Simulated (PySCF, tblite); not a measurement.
# C2H24S2Se2Si8, a complex of two parts: infrared bands, interaction energy and electronic excitations

Aim: the infrared bands, interaction energy and electronic excitations of 2 × `[SiH3][SiH2][SiH2]C[Se][SiH2]S`.

Programs: tblite 0.8.0 and PySCF 2.14.0. All values are calculated, for the isolated system unless a continuum is named. Atoms count from 0, parts from 1.

## 1. The system as given

38 atoms, charge 0, multiplicity 1; geometry: rigid parts in contact. Parts: 1 = atoms 0–18, `[SiH3][SiH2][SiH2]C[Se][SiH2]S`, charge 0; 2 = atoms 19–37, `[SiH3][SiH2][SiH2]C[Se][SiH2]S`, charge 0.

## 2. Bringing the parts together with GFN2-xTB

Job settings and geometry (Å):

```
{"job": {"kind": "dock", "xc": "GFN2-xTB", "basis": "xTB"}, "charge": 0, "multiplicity": 1, "parts": [{"atoms": "0-18", "charge": 0, "multiplicity": 1}, {"atoms": "19-37", "charge": 0, "multiplicity": 1}]}
Si     1.009221    -2.233887     0.684310
Si    -0.479735    -2.337046    -1.098070
Si    -0.764415    -0.348512    -2.270178
C     -0.105482     1.079372    -1.176333
Se    -1.168116     1.214398     0.470259
Si     0.364881     2.394458     1.640435
S     -0.382485     2.689520     3.629446
H      2.178294    -1.413309     0.334703
H      0.417667    -1.619908     1.874336
H      1.532118    -3.538562     1.091617
H     -1.791488    -2.818287    -0.637456
H     -0.058087    -3.362310    -2.067438
H     -2.138989     0.026383    -2.623368
H      0.021825    -0.220790    -3.507505
H     -0.161597     2.046781    -1.672539
H      0.926188     0.907665    -0.871504
H      0.593936     3.704942     1.037823
H      1.602317     1.628322     1.743499
H     -1.596052     2.200770     3.417963
Si    -3.432952     0.331339     4.213368
Si    -3.754617     0.224554     6.513289
Si    -3.498253    -1.886701     7.454580
C     -3.597892    -3.177180     6.042391
Se    -5.372809    -3.123502     5.202465
Si    -4.755897    -4.157024     3.288520
S     -6.452508    -4.222044     1.977388
H     -2.305444    -0.521485     3.808743
H     -4.596493    -0.142403     3.461830
H     -3.125836     1.675508     3.723076
H     -5.081624     0.752814     6.866064
H     -2.826881     1.131930     7.209421
H     -4.501778    -2.302990     8.441688
H     -2.188472    -2.154717     8.069481
H     -3.442118    -4.195556     6.394378
H     -2.872072    -2.969079     5.257136
H     -4.322448    -5.527823     3.545436
H     -3.714267    -3.381316     2.623601
H     -7.342702    -3.763739     2.845638
```

Level: GFN2-xTB search for minima from random contacts, gas phase.

The run is started by

```bash
$ OMP_NUM_THREADS=1 python cluster_run.py task.json out
```

The driver reads the jobs from task.json and runs them one after another.

Standard output:

```text
step      E/eV     max force
  0   -1176.53764    0.499
  1   -1176.54352    0.310
  2   -1176.55468    0.339
  3   -1176.56101    0.357
  4   -1176.57409    0.385
  5   -1176.58236    0.301
  6   -1176.58640    0.146
  7   -1176.58854    0.166
  8   -1176.59240    0.250
  9   -1176.59798    0.282
 10   -1176.60438    0.261
 11   -1176.60911    0.162
 12   -1176.61232    0.114
 13   -1176.61445    0.134
 14   -1176.61638    0.127
 15   -1176.61823    0.090
 16   -1176.61950    0.080
 17   -1176.62048    0.103
 18   -1176.62152    0.096
 19   -1176.62263    0.074
 20   -1176.62366    0.052
 21   -1176.62440    0.057
 22   -1176.62492    0.057
 23   -1176.62536    0.053
 24   -1176.62580    0.046
 25   -1176.62619    0.039
 26   -1176.62653    0.039
 27   -1176.62686    0.043
 28   -1176.62722    0.048
 29   -1176.62761    0.052
 30   -1176.62800    0.046
 31   -1176.62834    0.040
 32   -1176.62865    0.041
 33   -1176.62893    0.038
 34   -1176.62920    0.028
 35   -1176.62947    0.039
 36   -1176.62981    0.041
 37   -1176.63026    0.051
 38   -1176.63078    0.055
 39   -1176.63124    0.048
 40   -1176.63160    0.042
 41   -1176.63192    0.050
 42   -1176.63229    0.059
 43   -1176.63273    0.054
 44   -1176.63325    0.062
 45   -1176.63381    0.051
 46   -1176.63435    0.043
 47   -1176.63475    0.038
 48   -1176.63502    0.029
 49   -1176.63526    0.035
 50   -1176.63555    0.044
 51   -1176.63592    0.043
 52   -1176.63632    0.045
 53   -1176.63677    0.046
 54   -1176.63732    0.065
 55   -1176.63801    0.082
 56   -1176.63870    0.070
 57   -1176.63924    0.059
 58   -1176.63968    0.071
 59   -1176.64017    0.058
 60   -1176.64093    0.067
 61   -1176.64188    0.086
 62   -1176.64261    0.079
 63   -1176.64332    0.060
 64   -1176.64399    0.063
 65   -1176.64460    0.057
 66   -1176.64510    0.051
 67   -1176.64560    0.063
 68   -1176.64629    0.069
 69   -1176.64727    0.078
 70   -1176.64835    0.079
 71   -1176.64921    0.054
 72   -1176.64985    0.049
 73   -1176.65050    0.052
 74   -1176.65145    0.074
 75   -1176.65268    0.083
 76   -1176.65384    0.072
 77   -1176.65509    0.070
 78   -1176.65662    0.083
 79   -1176.65845    0.093
 80   -1176.66007    0.083
 81   -1176.66116    0.073
 82   -1176.66201    0.052
 83   -1176.66301    0.084
 84   -1176.66420    0.098
 85   -1176.66518    0.070
 86   -1176.66574    0.044
 87   -1176.66610    0.037
 88   -1176.66657    0.057
 89   -1176.66726    0.084
 90   -1176.66808    0.080
 91   -1176.66873    0.056
 92   -1176.66915    0.047
 93   -1176.66945    0.036
 94   -1176.66976    0.041
 95   -1176.67012    0.036
 96   -1176.67049    0.046
 97   -1176.67086    0.041
 98   -1176.67123    0.037
 99   -1176.67162    0.040
100   -1176.67204    0.037
101   -1176.67249    0.043
102   -1176.67293    0.039
103   -1176.67334    0.039
104   -1176.67373    0.045
105   -1176.67411    0.053
106   -1176.67454    0.056
107   -1176.67498    0.045
108   -1176.67539    0.034
109   -1176.67575    0.036
110   -1176.67609    0.037
111   -1176.67645    0.035
112   -1176.67681    0.039
113   -1176.67714    0.031
114   -1176.67743    0.039
115   -1176.67776    0.041
116   -1176.67815    0.046
117   -1176.67858    0.038
118   -1176.67897    0.034
119   -1176.67932    0.046
120   -1176.67966    0.044
121   -1176.68000    0.035
122   -1176.68030    0.028
123   -1176.68054    0.029
124   -1176.68081    0.045
125   -1176.68115    0.050
126   -1176.68154    0.039
127   -1176.68191    0.035
128   -1176.68223    0.039
129   -1176.68255    0.043
130   -1176.68288    0.043
131   -1176.68319    0.035
132   -1176.68343    0.036
133   -1176.68366    0.028
134   -1176.68397    0.036
135   -1176.68438    0.047
136   -1176.68482    0.049
137   -1176.68524    0.051
138   -1176.68565    0.036
139   -1176.68616    0.055
140   -1176.68691    0.077
141   -1176.68785    0.078
142   -1176.68892    0.066
143   -1176.69004    0.053
144   -1176.69127    0.062
145   -1176.69244    0.068
146   -1176.69350    0.064
147   -1176.69443    0.076
148   -1176.69543    0.066
149   -1176.69643    0.056
150   -1176.69726    0.061
151   -1176.69814    0.058
152   -1176.69896    0.050
153   -1176.69982    0.049
154   -1176.70068    0.051
155   -1176.70152    0.051
156   -1176.70234    0.090
157   -1176.70334    0.067
158   -1176.70486    0.083
159   -1176.70642    0.086
160   -1176.70747    0.058
161   -1176.70840    0.069
162   -1176.70917    0.069
163   -1176.71003    0.050
164   -1176.71096    0.075
165   -1176.71201    0.090
166   -1176.71309    0.082
167   -1176.71403    0.055
168   -1176.71469    0.037
169   -1176.71513    0.034
170   -1176.71551    0.044
171   -1176.71599    0.046
172   -1176.71657    0.047
173   -1176.71709    0.046
174   -1176.71745    0.038
175   -1176.71772    0.040
176   -1176.71803    0.036
177   -1176.71839    0.033
178   -1176.71879    0.039
179   -1176.71918    0.043
180   -1176.71954    0.034
181   -1176.71988    0.033
182   -1176.72021    0.031
183   -1176.72054    0.035
184   -1176.72088    0.039
185   -1176.72127    0.036
186   -1176.72171    0.039
187   -1176.72215    0.040
188   -1176.72261    0.044
189   -1176.72307    0.051
190   -1176.72358    0.050
191   -1176.72415    0.053
192   -1176.72474    0.059
193   -1176.72531    0.059
194   -1176.72583    0.038
195   -1176.72637    0.042
196   -1176.72698    0.065
197   -1176.72762    0.064
198   -1176.72819    0.043
199   -1176.72869    0.039
200   -1176.72920    0.039
201   -1176.72920    0.039
202   -1176.73777    0.061
203   -1176.74393    0.191
204   -1176.74752    0.123
205   -1176.75442    0.098
206   -1176.76069    0.135
207   -1176.76717    0.090
208   -1176.77214    0.098
209   -1176.77509    0.207
210   -1176.77816    0.083
211   -1176.78011    0.113
212   -1176.78297    0.129
213   -1176.78563    0.156
214   -1176.78822    0.137
215   -1176.78648    0.153
216   -1176.78157    0.204
217   -1176.79002    0.183
218   -1176.78909    0.267
219   -1176.79155    0.155
220   -1176.78866    0.231
221   -1176.79402    0.090
222   -1176.77691    0.340
223   -1176.79300    0.182
224   -1176.79064    0.232
225   -1176.79585    0.069
226   -1176.79192    0.187
227   -1176.79645    0.089
228   -1176.79500    0.131
229   -1176.79770    0.020
230   -1176.79778    0.048
231   -1176.79822    0.038
232   -1176.79850    0.060
233   -1176.79901    0.030
234   -1176.79920    0.048
235   -1176.79954    0.021
236   -1176.79970    0.022
237   -1176.79995    0.031
238   -1176.80015    0.043
239   -1176.80031    0.027
240   -1176.80041    0.062
241   -1176.80063    0.021
242   -1176.80079    0.019
243   -1176.80099    0.028
244   -1176.80127    0.039
245   -1176.80163    0.058
246   -1176.80201    0.070
247   -1176.80307    0.067
248   -1176.80430    0.076
249   -1176.80524    0.086
250   -1176.80494    0.093
251   -1176.80707    0.113
252   -1176.80767    0.085
253   -1176.80869    0.065
254   -1176.80965    0.123
255   -1176.81102    0.170
256   -1176.81345    0.082
257   -1176.81436    0.115
258   -1176.81604    0.125
259   -1176.81474    0.198
260   -1176.81762    0.208
261   -1176.81854    0.209
262   -1176.82012    0.146
263   -1176.81624    0.240
264   -1176.82429    0.133
265   -1176.82094    0.241
266   -1176.82576    0.093
267   -1176.82135    0.263
268   -1176.82967    0.101
269   -1176.82835    0.182
270   -1176.83346    0.080
271   -1176.83106    0.252
272   -1176.83811    0.114
273   -1176.83251    0.248
274   -1176.84356    0.065
275   -1176.84242    0.257
276   -1176.84702    0.123
277   -1176.84888    0.177
278   -1176.85321    0.124
279   -1176.85574    0.220
280   -1176.85698    0.250
281   -1176.86186    0.171
282   -1176.86186    0.171
283   -1176.87139    0.067
284   -1176.87501    0.112
285   -1176.87773    0.070
286   -1176.87951    0.114
287   -1176.88170    0.086
288   -1176.88072    0.186
289   -1176.88555    0.119
290   -1176.88226    0.298
291   -1176.87717    0.333
292   -1176.88677    0.171
293   -1176.88789    0.201
294   -1176.89313    0.103
295   -1176.89214    0.178
296   -1176.89664    0.069
297   -1176.89505    0.232
298   -1176.89848    0.061
299   -1176.89729    0.134
300   -1176.89915    0.074
301   -1176.89352    0.151
302   -1176.89945    0.076
303   -1176.89062    0.252
304   -1176.90039    0.025
305   -1176.90043    0.049
306   -1176.90090    0.028
307   -1176.90099    0.043
308   -1176.90120    0.040
309   -1176.90131    0.043
310   -1176.90153    0.018
311   -1176.90154    0.018
312   -1176.90162    0.008

distinct minima (kcal/mol above the lowest): 0.00 1.73 4.07 4.81
binding energy -9.333 kcal/mol
```

Wall time 78 s (1 thread of Arm Neoverse V2, shared host).

Along the way:

```tsv
step	energy from step 0 (eV)	largest force (eV/Å)
0	0.0000	0.4990
13	-0.0768	0.1337
26	-0.0889	0.0386
39	-0.0936	0.0484
52	-0.0987	0.0442
65	-0.1070	0.0578
78	-0.1190	0.0831
91	-0.1311	0.0561
104	-0.1361	0.0450
117	-0.1409	0.0380
130	-0.1452	0.0425
143	-0.1524	0.0529
156	-0.1647	0.0898
169	-0.1775	0.0344
182	-0.1826	0.0306
195	-0.1887	0.0422
208	-0.2345	0.0986
221	-0.2564	0.0904
234	-0.2616	0.0472
247	-0.2654	0.0672
260	-0.2800	0.2082
273	-0.2949	0.2485
286	-0.3419	0.1141
299	-0.3597	0.1341
312	-0.3640	0.0084
```

Close pairs (by a distance rule), those that changed most:

```tsv
bond	before (Å)	after (Å)	change (Å)
Si19–H28	1.463	1.471	+0.007
Si19–H26	1.470	1.464	-0.006
Se4–Si5	2.261	2.256	-0.005
Si20–H30	1.473	1.476	+0.004
Se23–Si24	2.261	2.257	-0.004
Si1–H11	1.473	1.470	-0.003
Si1–H10	1.471	1.474	+0.003
Si0–H8	1.464	1.467	+0.003
```

Contacts between the parts in the structure taken on (a selection, picked against the atoms' radii; other short pairs can be missing):

```tsv
atoms	distance (Å)	kind (by distance and angle)	angle (°)
Se4···Si19	3.78	inside the van der Waals sum	–
```

Minima and a leading contact of each: 0.00 kcal/mol, Se4···Si19 3.78 Å (inside the van der Waals sum); 1.73 kcal/mol, S6···Si24 3.66 Å (inside the van der Waals sum); 4.07 kcal/mol, H14···Se23 2.80 Å (weak hydrogen bond); 4.81 kcal/mol, H15···Si24 2.92 Å (inside the van der Waals sum).

## 3. Harmonic vibrations: GFN2-xTB

Job settings and geometry (Å):

```
{"job": {"kind": "ir", "xc": "GFN2-xTB", "basis": "xTB"}, "charge": 0, "multiplicity": 1, "parts": [{"atoms": "0-18", "charge": 0, "multiplicity": 1}, {"atoms": "19-37", "charge": 0, "multiplicity": 1}]}
Si     0.042734    -1.872765     1.587895
Si    -1.553121    -1.901561    -0.101123
Si    -1.566996     0.053750    -1.358477
C     -1.042876     1.474027    -0.185623
Se    -2.358424     1.625396     1.266882
Si    -1.157253     3.083901     2.498743
S     -2.331087     3.741569     4.170347
H      1.290162    -1.254171     1.120735
H     -0.381634    -1.086795     2.751329
H      0.428038    -3.188797     2.106393
H     -2.894306    -2.125372     0.468472
H     -1.350809    -3.040579    -1.007425
H     -2.840462     0.480308    -1.951378
H     -0.574630     0.111468    -2.442658
H     -0.999160     2.439559    -0.686103
H     -0.076803     1.280923     0.280029
H     -0.801198     4.250009     1.690495
H      0.033615     2.454990     3.058206
H     -3.517267     3.471706     3.645830
Si    -4.744776     0.133056     3.787821
Si    -2.884050    -0.024547     5.171877
Si    -2.649074    -2.046950     6.290391
C     -1.949040    -3.408080     5.138295
Se    -2.972735    -3.497773     3.466904
Si    -2.099728    -5.455854     2.760635
S     -2.649139    -5.758210     0.707036
H     -4.632244    -0.713559     2.598267
H     -5.960192    -0.263545     4.504093
H     -4.984430     1.502324     3.308180
H     -2.889430     1.029359     6.195534
H     -1.648498     0.242184     4.408828
H     -3.928408    -2.587408     6.772829
H     -1.735281    -2.103689     7.442416
H     -2.009041    -4.393191     5.597709
H     -0.913048    -3.217391     4.859551
H     -2.632139    -6.565242     3.551720
H     -0.642933    -5.441691     2.807193
H     -3.600255    -4.837890     0.661290
```

Method: GFN2-xTB harmonic vibrations, gas phase.

Standard output:

```text
mode    cm-1     km/mol
  1      10.6      0.85
  2      19.5      0.13
  3      21.7      0.36
  4      28.8      0.88
  5      31.0      0.38
  6      35.3      0.07
  7      38.0      0.19
  8      41.7      2.10
  9      44.6      5.24
 10      47.5      1.94
 11      51.7      0.38
 12      57.2      0.60
 13      63.7      0.33
 14      65.3      0.07
 15      70.6      0.17
 16      80.1      4.76
 17      80.8      0.67
 18      99.7      1.67
 19     105.6     49.97
 20     106.8      0.39
 21     110.9      0.34
 22     116.6      1.35
 23     117.9     85.68
 24     128.0      0.82
 25     134.1      9.81
 26     136.9     14.52
 27     182.1      5.71
 28     195.8      5.03
 29     329.9     57.84
 30     334.9     23.01
 31     362.7     18.85
 32     363.8      9.24
 33     380.4     41.77
 34     383.3     22.74
 35     391.8      7.83
 36     393.8     28.89
 37     430.4     12.33
 38     440.1      4.27
 39     446.5     35.77
 40     450.6      9.49
 41     454.5     81.65
 42     459.3      0.61
 43     478.6     15.41
 44     479.6      1.74
 45     504.7      3.93
 46     514.5      7.95
 47     523.1      8.95
 48     524.3     77.54
 49     541.9     11.35
 50     545.9      4.26
 51     559.4      8.54
 52     563.7     25.71
 53     589.6     14.04
 54     600.7    430.07
 55     615.0    119.92
 56     621.2    676.42
 57     643.8     27.45
 58     645.8    636.16
 59     662.0     60.89
 60     673.3     19.77
 61     723.8     25.33
 62     727.2     10.05
 63     727.5     74.84
 64     731.8    440.46
 65     734.5    100.12
 66     739.5    173.87
 67     766.6     78.28
 68     774.8    104.70
 69     776.2    273.63
 70     792.1    205.07
 71     795.4   1010.63
 72     800.5    135.05
 73     807.2    111.04
 74     821.6    212.49
 75     824.9    134.13
 76     831.2    128.67
 77     834.1    171.94
 78     836.0    205.79
 79    1027.7     18.67
 80    1038.1     16.44
 81    1118.9      2.32
 82    1125.7      0.55
 83    1424.3      9.93
 84    1426.7     12.16
 85    2115.2    263.40
 86    2135.0    179.34
 87    2176.7    308.86
 88    2179.6    249.72
 89    2184.4     71.19
 90    2189.1    152.42
 91    2191.1    561.50
 92    2196.6    224.39
 93    2206.0    559.18
 94    2211.9    183.00
 95    2220.0    555.36
 96    2227.6    150.29
 97    2235.3    381.91
 98    2238.5    259.54
 99    2248.7    380.48
100    2249.3     27.78
101    2292.4    125.30
102    2298.1    175.28
103    2456.3     83.51
104    2463.3    110.65
105    2962.2     25.58
106    2963.1     19.81
107    2972.9     19.28
108    2975.1     18.08
```

It took 12 s on 1 thread of Arm Neoverse V2, shared host; peak memory 0.2 GiB.

The strongest bands and the atoms that carry them:

```tsv
cm⁻¹	km/mol	atoms
621	676.4	H30 21 %, H29 15 %, C22 12 %, H31 10 %
646	636.2	H16 26 %, H35 20 %, H17 15 %, H18 11 %
795	1010.6	H8 11 %
2191	561.5	H29 74 %
2206	559.2	H7 81 %
2220	555.4	H8 45 %, H9 41 %
```

Strongest bands of the parts alone (cm⁻¹, km/mol): part 1: 783 (507), 2193 (590), 2247 (488); part 2: 783 (507), 2193 (590), 2247 (488). Tight-binding stretches of bonds to Ge, As and heavier atoms can be hundreds of cm⁻¹ off.

On forming the cluster at 298.15 K and 1 atm (harmonic, kcal/mol): zero-point energy +0.51, all enthalpy terms beyond the electronic energy +1.04, −TΔS +14.63.

(Part 1 of 3 ends here.)
